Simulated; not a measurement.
# TlOs: one candidate structure

Aim: relax TlOs from this start, NaTl (B32) type (Fd-3m, No. 227), and see where it ends.

Method: DFT PBE, scalar-relativistic, plane waves, PAW.

### 1 The system as given

The structure is cubic, space group Fd-3m (No. 227). Conventional cell: a = 7.144 Å, b = 7.144 Å, c = 7.144 Å, α = 90.00°, β = 90.00°, γ = 90.00°. Tl (site symmetry -43m) has 4 Tl at 3.09 Å and 4 Os at 3.09 Å as nearest neighbours. Os (site symmetry -43m) has 4 Tl at 3.09 Å and 4 Os at 3.09 Å as nearest neighbours.

Coordinates:

```xyz
4
Lattice="0.0000 3.5721 3.5721 3.5721 0.0000 3.5721 3.5721 3.5721 0.0000" Properties=species:S:1:pos:R:3 pbc="T T T"
Tl    3.5721    3.5721    3.5721
Tl    5.3582    5.3582    5.3582
Os    0.0000    0.0000    0.0000
Os    1.7861    1.7861    1.7861
```

### 2 Probe: one point at the start

File input.yaml:

```yaml
crystal:
  lattice:
    - [0.0, 3.5721181083, 3.5721181083]
    - [3.5721181083, 0.0, 3.5721181083]
    - [3.5721181083, 3.5721181083, 0.0]
  atoms:
    - { symbol: Tl, position: [0.5, 0.5, 0.5] }
    - { symbol: Tl, position: [0.75, 0.75, 0.75] }
    - { symbol: Os, position: [0.0, 0.0, 0.0] }
    - { symbol: Os, position: [0.25, 0.25, 0.25] }
basis:
  ecutwfc: 420
kpoints:
  mp_grid: { grid: [4, 4, 4] }
hamiltonian:
  xc: pbe
scf:
  occupations: { method: gaussian, width: 0.1 }
  lower_state_search: "off"
output:
  forces: true
  stress: true
  eigenvalues: true
```

On the command line:

```sh
$ dft run input.yaml --threads 1 --pin off --max-ram 2560MiB --backend cpu --events-out ev --progress --plain --runs-dir out
```

What it wrote, cut to the lines that bear on the results:

```text
[...]
SCF converged after 6 iterations
Free energy (F): -45650.965926 eV
[...]
E sigma→0 (E₀):  -45650.945303 eV
Entropy (-TS):   -0.041245 eV (-10.311 meV/atom)
Fermi energy:    13.700403 eV
[...]
--- Forces (eV/Å), atoms counted from 1 ---
  atom   1  Tl     0.00000000    -0.00000000     0.00000000
  atom   2  Tl    -0.00000000     0.00000000    -0.00000000
  atom   3  Os     0.00000000    -0.00000000    -0.00000000
  atom   4  Os    -0.00000000    -0.00000000    -0.00000000
[...]
--- Stress (GPa, compression-positive) ---
      -16.152808       0.000000       0.000000
        0.000000     -16.152808      -0.000000
        0.000000      -0.000000     -16.152808
  P = ⅓ Tr σ = -16.1528 GPa (-161.528 kbar)
--- Band table (eV; the first three rows and the last of 8) ---
[...]
```

Wall time 3.5 s (1 thread of Intel Xeon Platinum 8259CL at 2.50GHz (Skylake/Cascade Lake), shared host); peak memory 0.4 GiB.

Read-out: pressure -16.2 GPa, largest force 0.00 eV/Å, gap on this mesh none (metal). With stress or forces this large, a rough relaxation on a coarse mesh goes ahead of the careful one.

### 3 Coarse relaxation

input.yaml, as its differences from that of step 2:

```diff
@@ -23 +23,6 @@
   eigenvalues: true
+relax:
+  adjacent_minimum: "off"
+  f_tol: 0.04
+  max_steps: 70
+  cell: { stress_tol: 0.4 }
```

On the command line:

```sh
$ dft run input.yaml --threads 1 --pin off --max-ram 2560MiB --backend cpu --events-out ev --progress --plain --runs-dir out
```

What it wrote:

```text
Warning: RAYON_NUM_THREADS=1 ignored (pool sized by the plan → 1); use --threads N
Engine: dft, x86_64-unknown-linux-gnu
Pseudopotentials: kind: paw
Pseudopotential: Tl, paw, valence charge 13, recommended cutoff 420 eV (normal), Tl.paw
Pseudopotential: Os, paw, valence charge 16, recommended cutoff 420 eV (normal), Os.paw
Functional definition: PBE
  parameter kappa = 0.804
  parameter beta = 0.06672455060314922
  exchange = pbe_x(kappa = kappa, mu = beta*pi^2/3)
  correlation = pbe_c(beta = beta)
Crystal: 4 atoms, lattice volume = 91.161 Å³
Basis set: ecut = 420 eV, 1807 PW (Γ), exchange–correlation on 72×72×72 points (8 copies of the dense FFT grid, shifted against one another)
Bands: 35, of which v1, the nominal top of the filled ones, is band 29 counted from 1 (28 counted from 0)
Symmetry: 48 space group operations
Space group: Fd-3m (ITA 227), of the structure as read, at distance tolerance 4.5e-5 Å
k-points: 8 of 64
Non-local potential: Tl, projectors of the file, l = 0: 2, l = 1: 2, l = 2: 2, l = 3: 1
Non-local potential: Os, projectors of the file, l = 0: 3, l = 1: 2, l = 2: 2, l = 3: 1
PAW form: soft (Blöchl's): semilocal exchange-correlation on the pseudo side does not see the compensation charge
PAW one-centre angular grid: Tl, 590 points (default); XC on 64 Gauss nodes
PAW one-centre angular grid: Os, 590 points (default); XC on 64 Gauss nodes
Initial density: superposition of atomic densities (neutral atoms: chi_scale 0, normalization atom), corrected by the library's trained network
Initial wavefunctions: pseudopotential atomic-orbital guess
Functional: x = pbe(κ = 0.804, μ = 0.2195149727645171), c = pbe(β = 0.06672455060314922)
SCF iter   1: F=—  HF=-45650.963109 eV  |F-HF|=—  |Δ(HF+E_count)|=         —  Δρ=2.13e-3  dr2=2.70e-3  ethr=1.77e-3  ⟨swp⟩=5.5  Hψ=996  notcnv=0
preconditioner: auto → Kerker (q_TF=auto, 2.530 Å⁻¹)  [metal: Δε(μ)=0.064 eV  Ē_g=8.699 eV  σ=0.100 eV  W_gap=0.34  n_scr=26 (ndim 8)  ℏωp=25.2 eV  f_vac=0.000  D(μ)=8.24/eV (n_scr^D=112)]
SCF iter   2: F=—  HF=-45650.965763 eV  |F-HF|=—  |Δ(HF+E_count)|=   2.65e-3  Δρ=1.21e-3  dr2=9.98e-4  ethr=4.65e-6  ⟨swp⟩=2.2  Hψ=506  notcnv=0
SCF iter   3: F=—  HF=-45650.965933 eV  |F-HF|=—  |Δ(HF+E_count)|=   1.70e-4  Δρ=2.29e-4  dr2=1.06e-4  ethr=1.72e-6  ⟨swp⟩=2.0  Hψ=337  notcnv=0
SCF iter   4: F=—  HF=-45650.965921 eV  |F-HF|=—  |Δ(HF+E_count)|=   1.21e-5  Δρ=4.72e-5  dr2=3.93e-6  ethr=1.83e-7  ⟨swp⟩=2.1  Hψ=361  notcnv=0
SCF iter   5: F=—  HF=-45650.965926 eV  |F-HF|=—  |Δ(HF+E_count)|=   4.89e-6  Δρ=1.35e-5  dr2=1.60e-7  ethr=6.78e-9  ⟨swp⟩=2.4  Hψ=452  notcnv=0
SCF iter   6: F=-45650.965926 eV  HF=-45650.965926 eV  |F-HF|=1.24e-9  |Δ(HF+E_count)|=   6.20e-8  Δρ=3.94e-6  dr2=9.32e-9  ethr=1.72e-10  ⟨swp⟩=6.1  Hψ=998  notcnv=0
SCF 1 converged in 6 iterations: F = -45650.965926 eV  dr2 = 9.32e-9
relax step   1: F+E_penalty+E_count = -45650.96592588 eV  Δ(F+E_penalty+E_count) = +0.000e0 eV  max|allowed force component| = 2.197e-17 eV/Å  Δτ_max = 0.0000 Å  P = -16.153 GPa  Ω = 91.161 Å³  (6 SCF iters, dr2 threshold 1.00e-7 eV, accepted)
Crystal: 4 atoms, lattice volume = 78.720 Å³
Basis set: ecut = 420 eV, 1471 PW (Γ), exchange–correlation on 72×72×72 points (8 copies of the dense FFT grid, shifted against one another)
Initial density: handed on by an earlier stage of this run
Initial wavefunctions: those handed on with the density
iter 1 solved again at ethr=4.10e-5 eV; its pass at ethr=3.10e-3 eV (dr2=2.38e-2 eV) is discarded
SCF iter   1: F=—  HF=-45651.878161 eV  |F-HF|=—  |Δ(HF+E_count)|=         —  Δρ=5.62e-3  dr2=2.51e-2  ethr=4.10e-5  ⟨swp⟩=1.5  Hψ=1347  notcnv=0
preconditioner: auto → Kerker (q_TF=auto, 2.593 Å⁻¹)  [metal: Δε(μ)=0.094 eV  Ē_g=9.422 eV  σ=0.100 eV  W_gap=0.46  n_scr=14 (ndim 8)  ℏωp=27.1 eV  f_vac=0.000  D(μ)=6.59/eV (n_scr^D=64)]
SCF iter   2: F=—  HF=-45651.872537 eV  |F-HF|=—  |Δ(HF+E_count)|=   5.62e-3  Δρ=3.35e-3  dr2=9.50e-3  ethr=4.10e-5  ⟨swp⟩=1.2  Hψ=321  notcnv=0
SCF iter   3: F=—  HF=-45651.869542 eV  |F-HF|=—  |Δ(HF+E_count)|=   2.99e-3  Δρ=5.81e-4  dr2=5.15e-4  ethr=1.64e-5  ⟨swp⟩=2.8  Hψ=500  notcnv=0
SCF iter   4: F=—  HF=-45651.869420 eV  |F-HF|=—  |Δ(HF+E_count)|=   1.22e-4  Δρ=1.24e-4  dr2=8.64e-6  ethr=8.88e-7  ⟨swp⟩=2.0  Hψ=343  notcnv=0
SCF iter   5: F=—  HF=-45651.869408 eV  |F-HF|=—  |Δ(HF+E_count)|=   1.23e-5  Δρ=3.79e-5  dr2=7.09e-7  ethr=1.49e-8  ⟨swp⟩=2.6  Hψ=507  notcnv=0
SCF iter   6: F=-45651.869408 eV  HF=-45651.869408 eV  |F-HF|=7.72e-9  |Δ(HF+E_count)|=   2.01e-7  Δρ=6.39e-6  dr2=2.95e-8  ethr=6.90e-10  ⟨swp⟩=5.0  Hψ=1056  notcnv=0
SCF 2 converged in 6 iterations: F = -45651.869408 eV  dr2 = 2.95e-8
relax step   2: F+E_penalty+E_count = -45651.86940811 eV  Δ(F+E_penalty+E_count) = -9.035e-1 eV  max|allowed force component| = 1.237e-16 eV/Å  Δτ_max = 0.0000 Å  P = -4.912 GPa  Ω = 78.720 Å³  energy of the carried Pulay correction = +4.033e-3 eV  (6 SCF iters, dr2 threshold 4.00e-7 eV, accepted)
Crystal: 4 atoms, lattice volume = 74.298 Å³
Basis set: ecut = 420 eV, 1459 PW (Γ), exchange–correlation on 72×72×72 points (8 copies of the dense FFT grid, shifted against one another)
iter 1 solved again at ethr=1.41e-5 eV; its pass at ethr=3.10e-3 eV (dr2=8.18e-3 eV) is discarded
SCF iter   1: F=—  HF=-45651.905296 eV  |F-HF|=—  |Δ(HF+E_count)|=         —  Δρ=2.42e-3  dr2=8.23e-3  ethr=1.41e-5  ⟨swp⟩=1.1  Hψ=1284  notcnv=0
preconditioner: auto → none  [insulator: Δε(μ)=0.117 eV  Ē_g=9.793 eV  σ=0.100 eV  W_gap=0.52  n_scr=14 (ndim 8)  ℏωp=27.9 eV  f_vac=0.000  D(μ)=6.61/eV (n_scr^D=64)  ε∞_Penn≈9.1]
SCF iter   2: F=—  HF=-45651.903147 eV  |F-HF|=—  |Δ(HF+E_count)|=   2.15e-3  Δρ=1.21e-3  dr2=9.65e-4  ethr=1.41e-5  ⟨swp⟩=2.1  Hψ=421  notcnv=0
SCF iter   3: F=—  HF=-45651.902966 eV  |F-HF|=—  |Δ(HF+E_count)|=   1.81e-4  Δρ=2.89e-4  dr2=5.02e-5  ethr=1.66e-6  ⟨swp⟩=2.0  Hψ=310  notcnv=0
SCF iter   4: F=—  HF=-45651.902961 eV  |F-HF|=—  |Δ(HF+E_count)|=   5.54e-6  Δρ=5.17e-5  dr2=1.77e-6  ethr=8.65e-8  ⟨swp⟩=2.2  Hψ=433  notcnv=0
iter 5 did not close the SCF: its close was put off for the readings that it lacked (scf_convergence_deferred on its scf_iter line)
SCF iter   5: F=-45651.902961 eV  HF=-45651.902961 eV  |F-HF|=2.07e-8  |Δ(HF+E_count)|=   3.04e-7  Δρ=7.55e-6  dr2=3.19e-8  ethr=3.05e-9  ⟨swp⟩=2.0  Hψ=361  notcnv=0
SCF iter   6: F=-45651.902961 eV  HF=-45651.902961 eV  |F-HF|=5.09e-11  |Δ(HF+E_count)|=   7.63e-9  Δρ=1.28e-6  dr2=4.87e-10  ethr=5.50e-11  ⟨swp⟩=2.0  Hψ=829  notcnv=0
SCF 3 converged in 6 iterations: F = -45651.902961 eV  dr2 = 4.87e-10
relax step   3: F+E_penalty+E_count = -45651.90296121 eV  Δ(F+E_penalty+E_count) = -3.355e-2 eV  max|allowed force component| = 1.573e-16 eV/Å  Δτ_max = 0.0000 Å  P = +3.045 GPa  Ω = 74.298 Å³  energy of the carried Pulay correction = +5.613e-3 eV  (6 SCF iters, dr2 threshold 4.00e-7 eV, accepted)
Crystal: 4 atoms, lattice volume = 75.930 Å³
iter 1 solved again at ethr=2.80e-6 eV; its pass at ethr=3.10e-3 eV (dr2=1.62e-3 eV) is discarded
SCF iter   1: F=—  HF=-45651.916977 eV  |F-HF|=—  |Δ(HF+E_count)|=         —  Δρ=9.73e-4  dr2=1.52e-3  ethr=2.80e-6  ⟨swp⟩=1.2  Hψ=1262  notcnv=0
preconditioner: auto → Kerker (q_TF=auto, 2.609 Å⁻¹)  [metal: Δε(μ)=0.098 eV  Ē_g=9.700 eV  σ=0.100 eV  W_gap=0.47  n_scr=14 (ndim 8)  ℏωp=27.6 eV  f_vac=0.000  D(μ)=6.33/eV (n_scr^D=64)]
SCF iter   2: F=—  HF=-45651.916743 eV  |F-HF|=—  |Δ(HF+E_count)|=   2.34e-4  Δρ=6.43e-4  dr2=6.54e-4  ethr=2.62e-6  ⟨swp⟩=1.0  Hψ=280  notcnv=0
SCF iter   3: F=—  HF=-45651.916553 eV  |F-HF|=—  |Δ(HF+E_count)|=   1.90e-4  Δρ=1.04e-4  dr2=1.09e-5  ethr=1.13e-6  ⟨swp⟩=2.2  Hψ=382  notcnv=0
SCF iter   4: F=—  HF=-45651.916536 eV  |F-HF|=—  |Δ(HF+E_count)|=   1.70e-5  Δρ=2.73e-5  dr2=3.05e-7  ethr=1.88e-8  ⟨swp⟩=2.4  Hψ=401  notcnv=0
iter 5 did not close the SCF: its close was put off for the readings that it lacked (scf_convergence_deferred on its scf_iter line)
SCF iter   5: F=-45651.916536 eV  HF=-45651.916536 eV  |F-HF|=1.35e-9  |Δ(HF+E_count)|=   1.38e-7  Δρ=3.62e-6  dr2=6.26e-9  ethr=5.26e-10  ⟨swp⟩=2.2  Hψ=448  notcnv=0
SCF iter   6: F=-45651.916536 eV  HF=-45651.916536 eV  |F-HF|=3.64e-11  |Δ(HF+E_count)|=   2.61e-9  Δρ=6.10e-7  dr2=2.02e-10  ethr=1.08e-11  ⟨swp⟩=1.0  Hψ=740  notcnv=0
SCF 4 converged in 6 iterations: F = -45651.916536 eV  dr2 = 2.02e-10
relax step   4: F+E_penalty+E_count = -45651.91653644 eV  Δ(F+E_penalty+E_count) = -1.358e-2 eV  max|allowed force component| = 6.708e-17 eV/Å  Δτ_max = 0.0000 Å  P = -0.207 GPa  Ω = 75.930 Å³  energy of the carried Pulay correction = +5.020e-3 eV  (6 SCF iters, dr2 threshold 4.00e-7 eV, accepted)
Basis set: ecut = 420 eV, 1459 PW (Γ), exchange–correlation on 64×64×64 points (8 copies of the dense FFT grid, shifted against one another)
Initial wavefunctions: pseudopotential atomic-orbital guess (no wavefunctions were taken with the density)
iter 1 solved again at ethr=6.11e-8 eV; its pass at ethr=3.10e-3 eV (dr2=3.54e-5 eV) is discarded
SCF iter   1: F=—  HF=-45651.911301 eV  |F-HF|=—  |Δ(HF+E_count)|=         —  Δρ=3.87e-4  dr2=1.64e-5  ethr=6.11e-8  ⟨swp⟩=3.0  Hψ=1729  notcnv=0
preconditioner: auto → Kerker (q_TF=auto, 2.609 Å⁻¹)  [metal: Δε(μ)=0.102 eV  Ē_g=9.685 eV  σ=0.100 eV  W_gap=0.48  n_scr=14 (ndim 8)  ℏωp=27.6 eV  f_vac=0.000  D(μ)=6.31/eV (n_scr^D=64)]
SCF iter   2: F=—  HF=-45651.911323 eV  |F-HF|=—  |Δ(HF+E_count)|=   2.13e-5  Δρ=2.04e-4  dr2=4.29e-6  ethr=2.83e-8  ⟨swp⟩=2.0  Hψ=444  notcnv=0
SCF iter   3: F=—  HF=-45651.911327 eV  |F-HF|=—  |Δ(HF+E_count)|=   4.79e-6  Δρ=1.41e-5  dr2=5.71e-8  ethr=7.39e-9  ⟨swp⟩=2.0  Hψ=478  notcnv=0
SCF iter   4: F=—  HF=-45651.911327 eV  |F-HF|=—  |Δ(HF+E_count)|=   1.73e-8  Δρ=1.53e-6  dr2=3.13e-9  ethr=9.85e-11  ⟨swp⟩=2.0  Hψ=431  notcnv=0
iter 5 did not close the SCF: its close was put off for the readings that it lacked (scf_convergence_deferred on its scf_iter line)
SCF iter   5: F=-45651.911327 eV  HF=-45651.911327 eV  |F-HF|=4.37e-11  |Δ(HF+E_count)|=  3.86e-10  Δρ=3.75e-7  dr2=8.43e-11  ethr=5.40e-12  ⟨swp⟩=2.0  Hψ=438  notcnv=0
SCF iter   6: F=-45651.911327 eV  HF=-45651.911327 eV  |F-HF|=0.00e0  |Δ(HF+E_count)|=  1.46e-11  Δρ=7.96e-8  dr2=1.30e-11  ethr=1.00e-12  ⟨swp⟩=2.0  Hψ=794  notcnv=0
SCF 5 converged in 6 iterations: F = -45651.911327 eV  dr2 = 1.30e-11
relax step   5: F+E_penalty+E_count = -45651.91132736 eV  Δ(F+E_penalty+E_count) = +5.209e-3 eV  max|allowed force component| = 8.095e-17 eV/Å  Δτ_max = 0.0000 Å  P = -0.216 GPa  Ω = 75.930 Å³  stress off target by 2.16e-1 GPa  SCF on the basis re-selected at this cell (its energy is not comparable with the rows above)  (6 SCF iters)
basis re-selected at this cell: Δ(F+E_penalty+E_count) = +5.209e-3 eV, ΔP = -0.009 GPa vs the last step (what re-selecting the basis moved, of the pressure what is left beyond the Pulay correction that the steps carried, after the strain that the cell walked since its last selection, with what the two solves' SCF thresholds leave and, on support functions, any second-order correction that the steps lacked; it is no measure of the basis error at this ecutwfc). The dense FFT grid was sized anew with the basis: this SCF ran on 32×32×32 points, the steps before it on 36×36×36, so part of this shift can come from that change (see relax.cell in the input reference). This SCF's stress stands 2.16e-1 GPa from its target on what of the cell is left free (relax.cell.stress_tol is 4.00e-1 GPa) and its largest allowed force component is 8.10e-17 eV/Å (relax.f_tol is 4.00e-2 eV/Å): within both
SCF converged after 6 iterations
Free energy (F): -45651.911327 eV
Harris-Foulkes:  -45651.911327 eV  (|F-HF|=0.00e0)
Internal energy: -45651.879758 eV  (E = F + TS)
E sigma→0 (E₀):  -45651.895543 eV
Entropy (-TS):   -0.031569 eV (-7.892 meV/atom)
Fermi energy:    17.445755 eV
--- Per-component energies (eV) ---
  E_band       = -170.717204
  E_kinetic    = 1801.416239
  E_local      = -3507.172967  (includes V_loc(G=0)·N_el)
  E_nonlocal   = 629.528111
  E_hartree    = 1363.979498
  E_xc         = -992.066980
  E_vxc        = -849.206781  (∫ρ·V_xc dr)
  E_paw        = -38357.455548  (= ΣΔE_a)
  E_vpaw       = -973.240686  (= ΣTr[D̂ρ^β])
  E_aug_tail   = -0.000064  (compensation charges beyond the density's cutoff)
  E_ewald      = -6590.108048
  E_smearing   = -0.031569  (= −TS)
  E_closure    = 0.000000  (closes the sum)
  Σ components = -45651.911327   (vs F -45651.911327, Δ=0.00e0)
--- Forces (eV/Å), atoms counted from 1 ---
  atom   1  Tl     0.00000000     0.00000000    -0.00000000
  atom   2  Tl    -0.00000000    -0.00000000     0.00000000
  atom   3  Os    -0.00000000    -0.00000000    -0.00000000
  atom   4  Os     0.00000000     0.00000000    -0.00000000
  max |Σ_I F_I| component: 2.78e-17 eV/Å
--- Stress (GPa, compression-positive) ---
       -0.215835       0.000000       0.000000
        0.000000      -0.215835       0.000000
        0.000000       0.000000      -0.215835
  P = ⅓ Tr σ = -0.2158 GPa (-2.158 kbar)
--- Band table (eV; the first three rows and the last of 8) ---
  k-point 0: bands = ["-68.2039", "-68.1798", "-27.6937", "-27.6937", "-27.6937", "-27.5518", "-27.5518", "-27.5518", "5.4371", "5.4371", "5.4588", "5.4588", "5.4588", "6.1749", "6.1749", "6.1749", "6.3051", "6.4886", "6.4886", "14.3464", "14.3464", "14.3464", "15.1075", "15.1075", "15.8119", "15.8119", "15.8119", "16.3786", "17.9223", "17.9223", "18.3995", "20.8365", "20.8365", "20.8365", "23.4700"]
  k-point 1: bands = ["-68.2013", "-68.1824", "-27.7004", "-27.7004", "-27.6895", "-27.5568", "-27.5450", "-27.5450", "5.3754", "5.3754", "5.4084", "5.5883", "5.5883", "6.0677", "6.1805", "6.1805", "6.4785", "6.4785", "7.1595", "12.5671", "13.9530", "13.9530", "14.5042", "15.2010", "15.2010", "16.0000", "16.0000", "17.2618", "17.7910", "17.7910", "19.0178", "20.8508", "21.3240", "21.3240", "21.7775"]
  k-point 2: bands = ["-68.1978", "-68.1858", "-27.7066", "-27.7066", "-27.6851", "-27.5620", "-27.5388", "-27.5388", "5.3589", "5.3589", "5.4069", "5.6560", "5.6560", "5.9514", "6.2561", "6.2561", "6.4173", "6.4173", "8.9550", "9.9481", "13.7446", "13.7446", "14.7600", "14.8273", "14.8273", "16.1210", "16.8530", "16.8530", "17.3341", "17.3341", "18.3362", "21.1110", "21.1110", "21.6784", "21.7684"]
  k-point 7: bands = ["-68.1918", "-68.1918", "-27.7198", "-27.7198", "-27.6233", "-27.6233", "-27.5261", "-27.5261", "5.2465", "5.2465", "5.6003", "5.6003", "5.8710", "5.8710", "6.0593", "6.0593", "6.5556", "6.5556", "10.1145", "10.1145", "13.0236", "13.0236", "15.0028", "15.0028", "15.2151", "15.2151", "16.8802", "16.8802", "17.2881", "17.2881", "17.4645", "17.4645", "21.9577", "21.9577", "23.4506"]
--- Relaxed structure (4 steps of the walk, 4 accepted, 1 SCFs on fresh bases) ---
  F+E_penalty+E_count = -45651.91132736 eV   max|allowed force component| = 8.095e-17 eV/Å   (the final SCF, on the basis selected at the relaxed cell)
  cell:  # Å, volume = 75.9301 Å³
    - [-4.394758378372447e-34, 3.3609438714847135, 3.3609438714847135]
    - [3.3609438714847135, -9.999667614557595e-34, 3.3609438714847135]
    - [3.3609438714847135, 3.3609438714847135, 1.1464587074015077e-34]
  atoms:
    - { symbol: Tl, position: [0.5, 0.5, 0.5] }
    - { symbol: Tl, position: [0.75, 0.75, 0.75] }
    - { symbol: Os, position: [6.160281821662863e-35, 2.0179749397572536e-34, 4.363094190499677e-35] }
    - { symbol: Os, position: [0.25, 0.25, 0.25] }
```

It took 10 s on 1 thread of Intel Xeon Platinum 8259CL at 2.50GHz (Skylake/Cascade Lake), shared host; peak memory 0.41 GiB.

The steps of the relaxation:

```csv
step,E - E(step 1) (eV/cell),largest force component (eV/Å),pressure (GPa),volume (Å³)
1,0.0000,0.0000,-16.15,91.16
2,-0.9035,0.0000,-4.91,78.72
3,-0.9370,0.0000,3.05,74.30
4,-0.9506,0.0000,-0.21,75.93
5,-0.9454,0.0000,-0.22,75.93
```

Step 1 is the start. Step 5 repeats the geometry before it on a plane-wave basis chosen anew for that cell, so its energy need not be comparable with the rows above.

Lengths and angles in the start's conventional setting:

|  | before | after | change |
| --- | --- | --- | --- |
| a (Å) | 7.144 | 6.722 | -5.9 % |
| b (Å) | 7.144 | 6.722 | -5.9 % |
| c (Å) | 7.144 | 6.722 | -5.9 % |
| volume (Å³/atom) | 22.79 | 18.98 | -16.7 % |
| shortest distance (Å) | 3.094 | 2.911 | -5.9 % |
| space group (0.01 Å) | Fd-3m | Fd-3m | same |

The run keeps the 48 symmetry operations of the start, so it could not have lowered the symmetry.

[end of part 1 of 2]
